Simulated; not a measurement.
# C: from a guess to a relaxed structure, part 2 of 3

Aim: relax a trial structure of C and see where it ends.

DFT PBE, scalar-relativistic, plane waves, PAW.

## 5. Spin check on a coarse mesh

File input.yaml:

```yaml
crystal:
  lattice:
    - [1.620890552, 0.0, 0.0]
    - [0.0, 1.620890552, 0.0]
    - [0.0, 0.0, 3.2522051918]
  atoms:
    - { symbol: C, position: [0.5, 0.5, 0.5], spin: 1.0 }
basis:
  ecutwfc: 420
kpoints:
  mp_grid: { grid: [10, 10, 6] }
hamiltonian:
  xc: pbe
scf:
  occupations: { method: gaussian, width: 0.1 }
  lower_state_search: "off"
output:
  forces: true
  stress: true
  eigenvalues: true
  populations: true
magnetization:
  spin_polarized: true
```

Launch:

```
dft run input.yaml --threads 1 --pin off --max-ram 2560MiB --backend cpu --events-out ev --progress --plain --runs-dir out
```

The program printed (excerpt; [...] marks lines left out):

```text
[...]
SCF converged after 14 iterations
Magnetization: 0.0000 μB (2.0000 up, 2.0000 down)
Absolute magnetization: 0.0000 μB (∫|ρ↑−ρ↓|, with the PAW one-centre terms)
Spin contamination: 0.0000 ħ² per cell (⟨S²⟩ above its minimum at these occupations)
Per-site moments (μB) at R_I (Å): [(8.300598887788667e-7, 0.6686173527)]
Free energy (F): -248.400095 eV
[...]
E sigma→0 (E₀):  -248.399182 eV
[...]
       -3.494327       0.000000       0.000000
        0.000000      -3.494327       0.000000
        0.000000       0.000000       0.697172
  P = ⅓ Tr σ = -2.0972 GPa (-20.972 kbar)
--- Band table (eV; the first three rows and the last of 168) ---
  k-point 0 ↑: bands = ["-12.3255", "1.4412", "12.1254", "22.8471", "22.8471", "38.0332", "41.7475"]
[...]
--- Löwdin populations: 1 site ---
  site symbol       q [e]    m [muB]
     0      C      3.9687     0.0000
  spilling = 0.007835 (of n_electrons = 4.000000)
```

It took 3.8 s on 1 thread of Intel Xeon at 2.50GHz (Skylake/Cascade Lake), shared host; peak memory 0.26 GiB.

Site by site:

```tsv
atom	Löwdin electrons
C1	3.97
```

The same cell is solved with trial moments on C. The largest site moment that stays is 0.00 μB and the cell's total 0.00 μB. The workflow keeps spin only above 0.25 μB on a site, so the next run goes without spin.

## 6. Final relaxation

The end of the coarse run is made exact in the group found at a tolerance of 0.06 Å and reduced to its primitive cell, now 1 atoms.

File input.yaml:

```yaml
crystal:
  lattice:
    - [1.620890552, 0.0, 0.0]
    - [0.0, 1.620890552, 0.0]
    - [0.0, 0.0, 3.2522051918]
  atoms:
    - { symbol: C, position: [0.5, 0.5, 0.5] }
basis:
  ecutwfc: 420
kpoints:
  mp_grid: { grid: [34, 34, 18] }
hamiltonian:
  xc: pbe
scf:
  occupations: { method: gaussian, width: 0.1 }
output:
  forces: true
  stress: true
  eigenvalues: true
relax:
  adjacent_minimum: "off"
  f_tol: 0.01
  max_steps: 80
  cell: { stress_tol: 0.05 }
```

Launch:

```
dft run input.yaml --threads 1 --pin off --max-ram 2560MiB --backend cpu --events-out ev --progress --plain --runs-dir out
```

The program printed:

```text
Warning: RAYON_NUM_THREADS=1 ignored (pool sized by the plan → 1); use --threads N
Engine: dft, x86_64-unknown-linux-gnu
Pseudopotentials: kind: paw
Pseudopotential: C, paw, valence charge 4, recommended cutoff 420 eV (normal), C.paw
Functional definition: PBE
  parameter kappa = 0.804
  parameter beta = 0.06672455060314922
  exchange = pbe_x(kappa = kappa, mu = beta*pi^2/3)
  correlation = pbe_c(beta = beta)
Crystal: 1 atoms, lattice volume = 8.544 Å³
Basis set: ecut = 420 eV, 175 PW (Γ), exchange–correlation on 24×24×48 points (8 copies of the dense FFT grid, shifted against one another)
Bands: 6, of which v1, the nominal top of the filled ones, is band 2 counted from 1 (1 counted from 0)
Symmetry: 16 space group operations
Space group: P4/mmm (ITA 123), of the structure as read, at distance tolerance 2.0e-5 Å
k-points: 1710 of 20808
Non-local potential: C, projectors of the file, l = 0: 2, l = 1: 2, l = 2: 1
PAW form: soft (Blöchl's): semilocal exchange-correlation on the pseudo side does not see the compensation charge
PAW one-centre angular grid: C, 110 points (default); XC on 64 Gauss nodes
Initial density: superposition of atomic densities (neutral atoms: chi_scale 0, normalization atom), corrected by the library's trained network
Initial wavefunctions: pseudopotential atomic-orbital guess
Functional: x = pbe(κ = 0.804, μ = 0.2195149727645171), c = pbe(β = 0.06672455060314922)
SCF iter   1: F=—  HF=-248.327285 eV  |F-HF|=—  |Δ(HF+E_count)|=         —  Δρ=1.14e-2  dr2=6.97e-3  ethr=1.77e-3  ⟨swp⟩=5.0  Hψ=83385  notcnv=0
preconditioner: auto → none  [metal: Δε(μ)=0.005 eV  Ē_g=21.850 eV  σ=0.100 eV  W_gap=0.03  n_scr=2 (ndim 8)  ℏωp=25.4 eV  f_vac=0.000  D(μ)=0.36/eV (n_scr^D=2)  sad-step TF]
SCF iter   2: F=—  HF=-248.328506 eV  |F-HF|=—  |Δ(HF+E_count)|=   1.22e-3  Δρ=6.38e-3  dr2=2.10e-3  ethr=1.74e-4  ⟨swp⟩=1.2  Hψ=24259  notcnv=0
SCF iter   3: F=—  HF=-248.329806 eV  |F-HF|=—  |Δ(HF+E_count)|=   1.30e-3  Δρ=7.26e-4  dr2=3.78e-5  ethr=5.26e-5  ⟨swp⟩=2.4  Hψ=16130  notcnv=0
SCF iter   4: F=—  HF=-248.329826 eV  |F-HF|=—  |Δ(HF+E_count)|=   2.05e-5  Δρ=1.45e-4  dr2=4.54e-7  ethr=9.45e-7  ⟨swp⟩=2.0  Hψ=12703  notcnv=0
iter 5 did not close the SCF: its close was put off for the readings that it lacked (scf_convergence_deferred on its scf_iter line)
SCF iter   5: F=-248.329828 eV  HF=-248.329828 eV  |F-HF|=4.25e-8  |Δ(HF+E_count)|=   2.13e-6  Δρ=2.77e-5  dr2=7.43e-8  ethr=1.14e-8  ⟨swp⟩=2.1  Hψ=13660  notcnv=0
SCF iter   6: F=-248.329828 eV  HF=-248.329828 eV  |F-HF|=5.04e-11  |Δ(HF+E_count)|=   2.15e-8  Δρ=2.09e-6  dr2=4.09e-10  ethr=1.86e-9  ⟨swp⟩=2.4  Hψ=33955  notcnv=0
the search or the solves at the SCF's close seem to have found levels that the self-consistency loop had missed (the run counts 3). By its estimate they hold under 1e-12 electrons; where the run keeps them, the occupations were computed again with them
SCF 1 converged in 6 iterations: F = -248.329828 eV  dr2 = 4.09e-10
relax step   1: F+E_penalty+E_count = -248.32982825 eV  Δ(F+E_penalty+E_count) = +0.000e0 eV  max|allowed force component| = 0.000e0 eV/Å  Δτ_max = 0.0000 Å  P = +2.206 GPa  Ω = 8.544 Å³  (6 SCF iters, dr2 threshold 1.00e-7 eV, accepted)
Crystal: 1 atoms, lattice volume = 8.803 Å³
Initial density: handed on by an earlier stage of this run
Initial wavefunctions: those handed on with the density
iter 1 solved again at ethr=2.80e-5 eV; its pass at ethr=3.10e-3 eV (dr2=1.12e-3 eV) is discarded
SCF iter   1: F=—  HF=-248.332059 eV  |F-HF|=—  |Δ(HF+E_count)|=         —  Δρ=2.74e-3  dr2=1.04e-3  ethr=2.80e-5  ⟨swp⟩=1.1  Hψ=104073  notcnv=0
preconditioner: auto → none  [metal: Δε(μ)=0.003 eV  Ē_g=21.668 eV  σ=0.100 eV  W_gap=0.02  n_scr=2 (ndim 8)  ℏωp=25.0 eV  f_vac=0.000  D(μ)=0.37/eV (n_scr^D=2)]
SCF iter   2: F=—  HF=-248.331735 eV  |F-HF|=—  |Δ(HF+E_count)|=   3.24e-4  Δρ=7.69e-4  dr2=3.96e-5  ethr=2.60e-5  ⟨swp⟩=1.7  Hψ=12041  notcnv=0
SCF iter   3: F=—  HF=-248.331751 eV  |F-HF|=—  |Δ(HF+E_count)|=   1.57e-5  Δρ=3.24e-4  dr2=3.37e-6  ethr=9.89e-7  ⟨swp⟩=1.9  Hψ=12786  notcnv=0
SCF iter   4: F=-248.331754 eV  HF=-248.331754 eV  |F-HF|=3.51e-9  |Δ(HF+E_count)|=   3.28e-6  Δρ=6.26e-6  dr2=8.63e-10  ethr=2.50e-9  ⟨swp⟩=3.7  Hψ=51421  notcnv=0
SCF 2 converged in 4 iterations: F = -248.331754 eV  dr2 = 8.63e-10
relax step   2: F+E_penalty+E_count = -248.33175434 eV  Δ(F+E_penalty+E_count) = -1.926e-3 eV  max|allowed force component| = 0.000e0 eV/Å  Δτ_max = 0.0000 Å  P = +1.028 GPa  Ω = 8.803 Å³  energy of the carried Pulay correction = -9.148e-4 eV  (4 SCF iters, dr2 threshold 1.00e-7 eV, accepted)
Crystal: 1 atoms, lattice volume = 9.234 Å³
iter 1 solved again at ethr=7.40e-5 eV; its pass at ethr=3.10e-3 eV (dr2=2.96e-3 eV) is discarded
SCF iter   1: F=—  HF=-248.332852 eV  |F-HF|=—  |Δ(HF+E_count)|=         —  Δρ=4.18e-3  dr2=2.68e-3  ethr=7.40e-5  ⟨swp⟩=1.0  Hψ=107261  notcnv=0
preconditioner: auto → none  [metal: Δε(μ)=0.006 eV  Ē_g=21.316 eV  σ=0.100 eV  W_gap=0.04  n_scr=2 (ndim 8)  ℏωp=24.4 eV  f_vac=0.006  D(μ)=0.35/eV (n_scr^D=2)]
SCF iter   2: F=—  HF=-248.332038 eV  |F-HF|=—  |Δ(HF+E_count)|=   8.14e-4  Δρ=1.26e-3  dr2=1.15e-4  ethr=6.71e-5  ⟨swp⟩=1.6  Hψ=11997  notcnv=0
SCF iter   3: F=—  HF=-248.332068 eV  |F-HF|=—  |Δ(HF+E_count)|=   3.01e-5  Δρ=5.24e-4  dr2=9.91e-6  ethr=2.88e-6  ⟨swp⟩=1.8  Hψ=12681  notcnv=0
SCF iter   4: F=—  HF=-248.332093 eV  |F-HF|=—  |Δ(HF+E_count)|=   2.49e-5  Δρ=1.07e-5  dr2=3.17e-9  ethr=2.50e-9  ⟨swp⟩=4.3  Hψ=60829  notcnv=0
SCF iter   5: F=-248.332093 eV  HF=-248.332093 eV  |F-HF|=6.78e-10  |Δ(HF+E_count)|=   1.73e-8  Δρ=1.61e-6  dr2=1.12e-10  ethr=7.93e-11  ⟨swp⟩=1.1  Hψ=29125  notcnv=0
SCF 3 converged in 5 iterations: F = -248.332093 eV  dr2 = 1.12e-10
relax step   3: F+E_penalty+E_count = -248.33209334 eV  Δ(F+E_penalty+E_count) = -3.390e-4 eV  max|allowed force component| = 0.000e0 eV/Å  Δτ_max = 0.0000 Å  P = -0.277 GPa  Ω = 9.234 Å³  energy of the carried Pulay correction = -2.369e-3 eV  (5 SCF iters, dr2 threshold 1.00e-7 eV, accepted)
[... from here on, the SCF cycles and remarks between the steps are left out ...]
relax step   4: F+E_penalty+E_count = -248.33220854 eV  Δ(F+E_penalty+E_count) = -1.152e-4 eV  max|allowed force component| = 0.000e0 eV/Å  Δτ_max = 0.0000 Å  P = -0.055 GPa  Ω = 9.203 Å³  energy of the carried Pulay correction = -2.267e-3 eV  (3 SCF iters, dr2 threshold 1.00e-7 eV, accepted)
relax step   5: F+E_penalty+E_count = -248.33220354 eV  Δ(F+E_penalty+E_count) = +4.999e-6 eV  max|allowed force component| = 0.000e0 eV/Å  Δτ_max = 0.0000 Å  P = +0.002 GPa  Ω = 9.205 Å³  energy of the carried Pulay correction = -2.272e-3 eV  (2 SCF iters, dr2 threshold 2.14e-8 eV, accepted)
relax step   6: F+E_penalty+E_count = -248.33647114 eV  Δ(F+E_penalty+E_count) = -4.268e-3 eV  max|allowed force component| = 0.000e0 eV/Å  Δτ_max = 0.0000 Å  P = +0.565 GPa  Ω = 9.205 Å³  stress off target by 1.15e0 GPa  SCF on the basis re-selected at this cell (its energy is not comparable with the rows above)  (5 SCF iters)
relax step   7: F+E_penalty+E_count = -248.33689423 eV  Δ(F+E_penalty+E_count) = -4.231e-4 eV  max|allowed force component| = 0.000e0 eV/Å  Δτ_max = 0.0000 Å  P = +0.303 GPa  Ω = 9.462 Å³  energy of the carried Pulay correction = -9.275e-4 eV  (4 SCF iters, dr2 threshold 1.00e-7 eV, accepted)
relax step   8: F+E_penalty+E_count = -248.33630158 eV  Δ(F+E_penalty+E_count) = +5.926e-4 eV  max|allowed force component| = 0.000e0 eV/Å  Δτ_max = 0.0000 Å  P = -0.020 GPa  Ω = 9.702 Å³  energy of the carried Pulay correction = -1.925e-3 eV  (4 SCF iters, dr2 threshold 1.00e-7 eV, accepted)
relax step   9: F+E_penalty+E_count = -248.33887633 eV  Δ(F+E_penalty+E_count) = -2.575e-3 eV  max|allowed force component| = 0.000e0 eV/Å  Δτ_max = 0.0000 Å  P = +0.117 GPa  Ω = 9.702 Å³  stress off target by 4.88e-1 GPa  SCF on the basis re-selected at this cell (its energy is not comparable with the rows above)  (4 SCF iters)
relax step  10: F+E_penalty+E_count = -248.33859903 eV  Δ(F+E_penalty+E_count) = +2.773e-4 eV  max|allowed force component| = 0.000e0 eV/Å  Δτ_max = 0.0000 Å  P = +0.057 GPa  Ω = 9.911 Å³  energy of the carried Pulay correction = -7.249e-4 eV  (4 SCF iters, dr2 threshold 1.00e-7 eV, accepted)
relax step  11: F+E_penalty+E_count = -248.33812217 eV  Δ(F+E_penalty+E_count) = +4.769e-4 eV  max|allowed force component| = 0.000e0 eV/Å  Δτ_max = 0.0000 Å  P = -0.014 GPa  Ω = 10.055 Å³  energy of the carried Pulay correction = -1.286e-3 eV  (4 SCF iters, dr2 threshold 9.89e-8 eV, accepted)
relax step  12: F+E_penalty+E_count = -248.33965918 eV  Δ(F+E_penalty+E_count) = -1.537e-3 eV  max|allowed force component| = 0.000e0 eV/Å  Δτ_max = 0.0000 Å  P = +0.028 GPa  Ω = 10.055 Å³  stress off target by 2.32e-1 GPa  SCF on the basis re-selected at this cell (its energy is not comparable with the rows above)  (4 SCF iters)
relax step  13: F+E_penalty+E_count = -248.33928610 eV  Δ(F+E_penalty+E_count) = +3.731e-4 eV  max|allowed force component| = 0.000e0 eV/Å  Δτ_max = 0.0000 Å  P = +0.016 GPa  Ω = 10.211 Å³  energy of the carried Pulay correction = -5.145e-4 eV  (4 SCF iters, dr2 threshold 1.00e-7 eV, accepted)
relax step  14: F+E_penalty+E_count = -248.33912761 eV  Δ(F+E_penalty+E_count) = +1.585e-4 eV  max|allowed force component| = 0.000e0 eV/Å  Δτ_max = 0.0000 Å  P = +0.002 GPa  Ω = 10.259 Å³  energy of the carried Pulay correction = -6.805e-4 eV  (4 SCF iters, dr2 threshold 7.16e-9 eV, accepted)
relax step  15: F+E_penalty+E_count = -248.33987412 eV  Δ(F+E_penalty+E_count) = -7.465e-4 eV  max|allowed force component| = 0.000e0 eV/Å  Δτ_max = 0.0000 Å  P = +0.018 GPa  Ω = 10.259 Å³  stress off target by 1.10e-1 GPa  SCF on the basis re-selected at this cell (its energy is not comparable with the rows above)  (4 SCF iters)
relax step  16: F+E_penalty+E_count = -248.33962196 eV  Δ(F+E_penalty+E_count) = +2.522e-4 eV  max|allowed force component| = 0.000e0 eV/Å  Δτ_max = 0.0000 Å  P = +0.006 GPa  Ω = 10.351 Å³  energy of the carried Pulay correction = -2.895e-4 eV  (4 SCF iters, dr2 threshold 3.01e-8 eV, accepted)
relax step  17: F+E_penalty+E_count = -248.33955882 eV  Δ(F+E_penalty+E_count) = +6.314e-5 eV  max|allowed force component| = 0.000e0 eV/Å  Δτ_max = 0.0000 Å  P = +0.000 GPa  Ω = 10.371 Å³  energy of the carried Pulay correction = -3.538e-4 eV  (6 SCF iters, accepted)
relax step  18: F+E_penalty+E_count = -248.33993271 eV  Δ(F+E_penalty+E_count) = -3.739e-4 eV  max|allowed force component| = 0.000e0 eV/Å  Δτ_max = 0.0000 Å  P = +0.008 GPa  Ω = 10.371 Å³  stress off target by 5.34e-2 GPa  SCF on the basis re-selected at this cell (its energy is not comparable with the rows above)  (4 SCF iters)
relax step  19: F+E_penalty+E_count = -248.33978049 eV  Δ(F+E_penalty+E_count) = +1.522e-4 eV  max|allowed force component| = 0.000e0 eV/Å  Δτ_max = 0.0000 Å  P = +0.002 GPa  Ω = 10.424 Å³  energy of the carried Pulay correction = -1.622e-4 eV  (4 SCF iters, dr2 threshold 7.13e-9 eV, accepted)
iter 1 solved again at ethr=4.25e-7 eV; its pass at ethr=3.10e-3 eV (dr2=1.70e-5 eV) is discarded
SCF iter   1: F=—  HF=-248.339963 eV  |F-HF|=—  |Δ(HF+E_count)|=         —  Δρ=2.97e-5  dr2=1.22e-8  ethr=4.25e-7  ⟨swp⟩=2.0  Hψ=111306  notcnv=0
eigensolver tolerance schedule: the retry pair's looser diagonalisation over-reported the residual by 1395.02 of it (diagonalisation noise at 0.24 of the residual, at the tolerance the schedule requests for it); recorded, not acted on — ethr = c·dr2/N_el stays at c = 1.0e-1
preconditioner: auto → LDOS  [metal: Δε(μ)=0.003 eV  Ē_g=20.628 eV  σ=0.100 eV  W_gap=0.02  n_scr=2 (ndim 8)  ℏωp=23.0 eV  f_vac=0.166  D(μ)=0.33/eV (n_scr^D=2)  β→1.0]
SCF iter   2: F=—  HF=-248.339948 eV  |F-HF|=—  |Δ(HF+E_count)|=   1.52e-5  Δρ=3.56e-6  dr2=1.60e-9  ethr=3.05e-10  ⟨swp⟩=2.4  Hψ=14439  notcnv=0
SCF iter   3: F=—  HF=-248.339948 eV  |F-HF|=—  |Δ(HF+E_count)|=   7.90e-9  Δρ=9.03e-7  dr2=6.93e-11  ethr=4.00e-11  ⟨swp⟩=2.3  Hψ=13444  notcnv=0
SCF iter   4: F=-248.339948 eV  HF=-248.339948 eV  |F-HF|=2.56e-13  |Δ(HF+E_count)|=  2.26e-10  Δρ=1.22e-7  dr2=8.44e-13  ethr=1.00e-12  ⟨swp⟩=5.2  Hψ=31177  notcnv=0
SCF 20 converged in 4 iterations: F = -248.339948 eV  dr2 = 8.44e-13
relax step  20: F+E_penalty+E_count = -248.33994823 eV  Δ(F+E_penalty+E_count) = -1.677e-4 eV  max|allowed force component| = 0.000e0 eV/Å  Δτ_max = 0.0000 Å  P = +0.004 GPa  Ω = 10.424 Å³  stress off target by 2.91e-2 GPa  SCF on the basis re-selected at this cell (its energy is not comparable with the rows above)  (4 SCF iters)
basis re-selected at this cell: Δ(F+E_penalty+E_count) = -1.677e-4 eV, ΔP = +0.002 GPa vs the last step (what re-selecting the basis moved, of the pressure what is left beyond the Pulay correction that the steps carried, after the strain that the cell walked since its last selection, with what the two solves' SCF thresholds leave and, on support functions, any second-order correction that the steps lacked; it is no measure of the basis error at this ecutwfc). This SCF's stress stands 2.91e-2 GPa from its target on what of the cell is left free (relax.cell.stress_tol is 5.00e-2 GPa) and its largest allowed force component is 0.00e0 eV/Å (relax.f_tol is 1.00e-2 eV/Å): within both
SCF converged after 4 iterations
Free energy (F): -248.339948 eV
Harris-Foulkes:  -248.339948 eV  (|F-HF|=2.56e-13)
Internal energy: -248.338297 eV  (E = F + TS)
E sigma→0 (E₀):  -248.339122 eV
Entropy (-TS):   -0.001652 eV (-1.652 meV/atom)
Fermi energy:    4.988663 eV
--- Per-component energies (eV) ---
  E_band       = -11.099969
  E_kinetic    = 86.026118
  E_local      = -179.778983  (includes V_loc(G=0)·N_el)
  E_nonlocal   = 27.399812
  E_hartree    = 59.608081
  E_xc         = -47.163764
  E_vxc        = -58.363762  (∫ρ·V_xc dr)
  E_paw        = -98.390985  (= ΣΔE_a)
  E_vpaw       = -5.599332  (= ΣTr[D̂ρ^β])
  E_aug_tail   = 0.000005  (compensation charges beyond the density's cutoff)
  E_ewald      = -96.038580
  E_smearing   = -0.001652  (= −TS)
  E_closure    = 0.000000  (closes the sum)
  Σ components = -248.339948   (vs F -248.339948, Δ=0.00e0)
--- Forces (eV/Å), atoms counted from 1 ---
  atom   1  C      0.00000000     0.00000000     0.00000000
  max |Σ_I F_I| component: 0.00e0 eV/Å
--- Stress (GPa, compression-positive) ---
       -0.009146       0.000000       0.000000
        0.000000      -0.009146       0.000000
        0.000000       0.000000       0.029121
  P = ⅓ Tr σ = 0.0036 GPa (0.036 kbar)
--- Band table (eV; the first three rows and the last of 1710) ---
  k-point 0: bands = ["-14.1527", "-1.5136", "8.8158", "20.7328", "20.7328", "26.0842"]
  k-point 1: bands = ["-14.1504", "-1.5426", "8.9080", "20.7329", "20.7329", "25.7485"]
  k-point 2: bands = ["-14.1439", "-1.6243", "9.1787", "20.7333", "20.7333", "24.8891"]
  k-point 1709: bands = ["2.2211", "2.2211", "12.7629", "13.6662", "19.1505", "29.6202"]
--- Relaxed structure (14 steps of the walk, 14 accepted, 6 SCFs on fresh bases) ---
  F+E_penalty+E_count = -248.33994823 eV   max|allowed force component| = 0.000e0 eV/Å   (the final SCF, on the basis selected at the relaxed cell)
  cell:  # Å, volume = 10.4236 Å³
    - [1.6245595872394323, -1.9236327246319064e-35, 0.0]
    - [-2.937640672499888e-35, 1.6245595872394323, 0.0]
    - [0.0, 0.0, 3.9495351238081526]
  atoms:
    - { symbol: C, position: [0.5, 0.5, 0.49999999999999994] }
```

Run time: 7.8 min. Hardware: 1 thread of Intel Xeon at 2.50GHz (Skylake/Cascade Lake), shared host; peak memory 0.49 GiB.

The steps of the relaxation:

```csv
step,E - E(step 1) (eV/cell),largest force component (eV/Å),pressure (GPa),volume (Å³)
1,0.0000,0.0000,2.21,8.54
2,-0.0019,0.0000,1.03,8.80
3,-0.0023,0.0000,-0.28,9.23
4,-0.0024,0.0000,-0.06,9.20
5,-0.0024,0.0000,0.00,9.21
6,-0.0066,0.0000,0.57,9.21
7,-0.0071,0.0000,0.30,9.46
8,-0.0065,0.0000,-0.02,9.70
9,-0.0090,0.0000,0.12,9.70
10,-0.0088,0.0000,0.06,9.91
11,-0.0083,0.0000,-0.01,10.05
12,-0.0098,0.0000,0.03,10.05
13,-0.0095,0.0000,0.02,10.21
14,-0.0093,0.0000,0.00,10.26
15,-0.0100,0.0000,0.02,10.26
16,-0.0098,0.0000,0.01,10.35
17,-0.0097,0.0000,0.00,10.37
18,-0.0101,0.0000,0.01,10.37
19,-0.0100,0.0000,0.00,10.42
20,-0.0101,0.0000,0.00,10.42
```

Step 1 is the start. Steps 6, 9, 12, 15, 18, 20 each repeat the geometry before them on a plane-wave basis chosen anew, so the energy can jump there without any move. The walk judges its steps with a correction for the finite basis (Pulay term) that this column leaves out, so accepted steps can climb here and lower ones be refused.

|  | before | after | change |
| --- | --- | --- | --- |
| a (Å) | 1.621 | 1.625 | +0.2 % |
| b (Å) | 1.621 | 1.625 | +0.2 % |
| c (Å) | 3.252 | 3.950 | +21.4 % |
| volume (Å³/atom) | 8.54 | 10.42 | +22.0 % |
| shortest distance (Å) | 1.621 | 1.625 | +0.2 % |
| space group (0.01 Å) | P4/mmm | P4/mmm | same |

The end holds layers, chains or molecules that no bond joins, and this functional has no dispersion term, so the space between them comes out too large.

Forces and stress were held to the start's 16 operations: a distortion of lower symmetry was not tested.

## 7. Second relaxation, mesh chosen anew

Changes to input.yaml since step 6:

```diff
@@ -2,5 +2,5 @@
   lattice:
-    - [1.620890552, 0.0, 0.0]
-    - [0.0, 1.620890552, 0.0]
-    - [0.0, 0.0, 3.2522051918]
+    - [1.6245595872, 0.0, 0.0]
+    - [0.0, 1.6245595872, 0.0]
+    - [0.0, 0.0, 3.9495351238]
   atoms:
@@ -10,3 +10,3 @@
 kpoints:
-  mp_grid: { grid: [34, 34, 18] }
+  mp_grid: { grid: [34, 34, 14] }
 hamiltonian:
```

Launch:

```
dft run input.yaml --threads 1 --pin off --max-ram 2560MiB --backend cpu --events-out ev --progress --plain --runs-dir out
```

The program printed (excerpt; [...] marks lines left out):

```text
Warning: RAYON_NUM_THREADS=1 ignored (pool sized by the plan → 1); use --threads N
[...]
Pseudopotentials: kind: paw
Pseudopotential: C, paw, valence charge 4, recommended cutoff 420 eV (normal), C.paw
Functional definition: PBE
[...]
Crystal: 1 atoms, lattice volume = 10.424 Å³
Basis set: ecut = 420 eV, 201 PW (Γ), exchange–correlation on 24×24×54 points (8 copies of the dense FFT grid, shifted against one another)
[...]
  k-point 0: bands = ["-14.1526", "-1.5136", "8.8158", "20.7329", "20.7329", "26.0842"]
[...]
--- Relaxed structure (1 steps of the walk, 1 accepted, 1 SCFs on fresh bases) ---
  F+E_penalty+E_count = -248.33994759 eV   max|allowed force component| = 0.000e0 eV/Å   (the final SCF, on the basis selected at the relaxed cell)
  cell:  # Å, volume = 10.4236 Å³
    - [1.6245595872, 0.0, 0.0]
    - [0.0, 1.6245595872, 0.0]
    - [0.0, 0.0, 3.9495351238]
  atoms:
    - { symbol: C, position: [0.5000000000000001, 0.5000000000000001, 0.5000000000000001] }
```

It took 40 s on 1 thread of Intel Xeon at 2.50GHz (Skylake/Cascade Lake), shared host; peak memory 0.45 GiB.

Step by step:

```csv
step,E - E(step 1) (eV/cell),largest force component (eV/Å),pressure (GPa),volume (Å³)
1,0.0000,0.0000,0.00,10.42
2,0.0000,0.0000,0.00,10.42
```

Step 1 is the start. Step 2 repeats the geometry before it on a plane-wave basis chosen anew for that cell, so its energy need not be comparable with the rows above.

|  | before | after | change |
| --- | --- | --- | --- |
| a (Å) | 1.625 | 1.625 | 0.0 % |
| b (Å) | 1.625 | 1.625 | 0.0 % |
| c (Å) | 3.950 | 3.950 | 0.0 % |
| volume (Å³/atom) | 10.42 | 10.42 | 0.0 % |
| shortest distance (Å) | 1.625 | 1.625 | 0.0 % |
| space group (0.01 Å) | P4/mmm | P4/mmm | same |

The run keeps the 16 symmetry operations of the start, so it could not have lowered the symmetry.

(Part 2 of 3 ends here.)
